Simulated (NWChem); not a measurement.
## Basis-set dependence for cyclopentadiene (C5H6)

```
C
H 1 1.1074
H 1 1.1074 2 105.55
C 1 1.5048 2 112.02 3 -122.16
C 4 1.3529 1 109.05 2 -120.80
H 4 1.0910 5 126.77 1 180.00
H 5 1.0919 4 126.18 6 0.00
C 5 1.4700 7 124.58 4 180.00
C 8 1.3529 5 109.25 7 180.00
H 9 1.0910 8 126.77 5 180.00
H 8 1.0919 9 126.18 10 0.00
```
Charge 0, spin multiplicity 1.

Program: NWChem. The geometry was optimised at B3LYP/def2-SVP, a minimum by its harmonic frequencies. It is one conformer; others weren't searched.

Hartree-Fock energies in Ha, correlation energies in mHa.

The correlated methods keep 5 core orbitals frozen. Coupled-cluster values serve here as a point of comparison, not as the truth.

| basis | functions | RHF | MP2 | SCS-MP2 | CCSD | CR-CCSD[T] | CR-CCSD(T) |
|---|---|---|---|---|---|---|---|
| 3-21G | 57 | -191.71358 | -441.6 | -440.3 | -485.7 | -498.5 | -498.0 |
| cc-pVDZ | 100 | -192.80747 | -665.4 | -654.1 | -709.4 | -729.8 | -729.3 |

From 3-21G to cc-pVDZ the Hartree-Fock energy moves by -1093.9 mHa and the MP2 correlation energy by -223.7 mHa, which is 34 % of its value in the larger set.
